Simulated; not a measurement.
# LaAg: a line through an energy map

One line of a two-coordinate grid on LaAg (Pm-3m, No. 221; 6 atoms in the cell): slide along a2 is varied, at slide along a1 = 0.083.

Computed with an electronic-structure code (DFT PBEsol, scalar-relativistic, plane waves, PAW, unless a step's input says otherwise).

## Step 1: The starting structure

The structure is cubic, space group Pm-3m (No. 221). The conventional cell has a = 3.753 Å, b = 3.753 Å, c = 3.753 Å, α = 90.00°, β = 90.00°, γ = 90.00°. La (site symmetry m-3m) is surrounded by 8 Ag at 3.25 Å. Around Ag (site symmetry m-3m) lie 8 La at 3.25 Å.

As a file:

```
La Ag
1.0
     3.75270    0.00000    0.00000
     0.00000    3.75270    0.00000
     0.00000    0.00000    3.75270
La Ag
1 1
Direct
  0.00000 0.00000 0.00000
  0.50000 0.50000 0.50000
```

This cell was relaxed beforehand with the same method: volume 26.42 Å³/atom, gap on the mesh none (metal).

## Step 2: Plan of the line

Gamma surface: rigid slide across a plane, one fault a cell; the plane is (1 0 0) of the conventional cell, and the faces at the cut hold La and Ag.

- slide along a1: 12 values from 0.000 to 0.917, periodic
- slide along a2: 12 values from 0.000 to 0.917, periodic

Nothing else is relaxed (rigid halves, spacing across the cut fixed). Energies count from the perfect crystal. Points are written as (first, second).

The two vectors of the plane (Å): (0.000, -3.753, 0.000); (0.000, 0.000, -3.753).

## Step 3: The run at (1/12, 1/12) of the map's two axes

The input, input.yaml:

```yaml
crystal:
  lattice:
    - [0.0, -3.7527040731, 0.0]
    - [0.0, 0.0, -3.7527040731]
    - [11.2581122194, -0.3127253394, -0.3127253394]
  atoms:
    - { symbol: La, position: [0.9791680556, 0.9791680556, 0.2499833333] }
    - { symbol: La, position: [0.9513902778, 0.9513902778, 0.5833166667] }
    - { symbol: La, position: [0.9236125, 0.9236125, 0.91665] }
    - { symbol: Ag, position: [0.4930569444, 0.4930569444, 0.0833166667] }
    - { symbol: Ag, position: [0.4652791667, 0.4652791667, 0.41665] }
    - { symbol: Ag, position: [0.4375013889, 0.4375013889, 0.7499833333] }
basis:
  ecutwfc: 420
kpoints:
  mp_grid: { grid: [12, 12, 4] }
hamiltonian:
  xc: pbesol
scf:
  occupations: { method: gaussian, width: 0.15 }
output:
  forces: true
  stress: true
  eigenvalues: true
  write_density: true
  write_potential: true
  elf: true
  volumetric_format: npy
```

Launch:

```
$ dft run input.yaml --threads 4 --pin off --max-ram 10240MiB --backend cpu --events-out ev --progress --plain --runs-dir out
```

The session goes on with these runs: the other points of the line.

**Question.** What will these runs give? Wanted: for each run, slide along a2; energy; slope; pressure; largest force on an atom.

**Answer**, as computed:

```
slide along a2  step  energy (mJ/m²)  slope (mJ/m² per unit fraction)  pressure (GPa)  largest force on an atom (eV/Å)
         0.000     –              63                                0            0.18                             0.40
         0.083     3             137                             1764            0.37                             0.69
         0.167     4             352                             3340            0.91                             1.28
         0.250     5             679                             4394            1.71                             2.04
         0.333     6            1053                             4343            2.59                             2.83
         0.417     7            1359                             2742            3.30                             3.45
         0.500     –            1478                                5            3.57                             3.69
         0.583     –            1359                            −2742            3.30                             3.45
         0.667     –            1053                            −4343            2.59                             2.83
         0.750     –             679                            −4394            1.71                             2.04
         0.833     –             352                            −3340            0.91                             1.28
         0.917     –             137                            −1764            0.37                             0.69
```

Energies count from the perfect crystal. Rows without a step come from runs not printed here or follow by symmetry. Slopes come from the forces and the stress, not from differences of energies.

In words: Along the line the energy is lowest at 0.000, 63 mJ/m² from the zero. The highest point, at 0.500, lies 1415 mJ/m² above the lowest. This is one cut through a surface in two coordinates; the map's lowest point lies off it. Spin-orbit coupling is left out, which matters for the bands of La.

Run times: 7 timed runs behind this (inputs of 2 to 6 atoms) needed 8.3 s to 27 min of wall time each (median 93 s), on 4 threads of Intel Xeon. Of these: PBEsol cell relaxation (2 atoms), 8.3 s; PBEsol single point (5 runs, 6 atoms), 44 to 95 s each. This isn't a like-for-like benchmark. The hosts were shared, so the times are rough. The program was a development build.
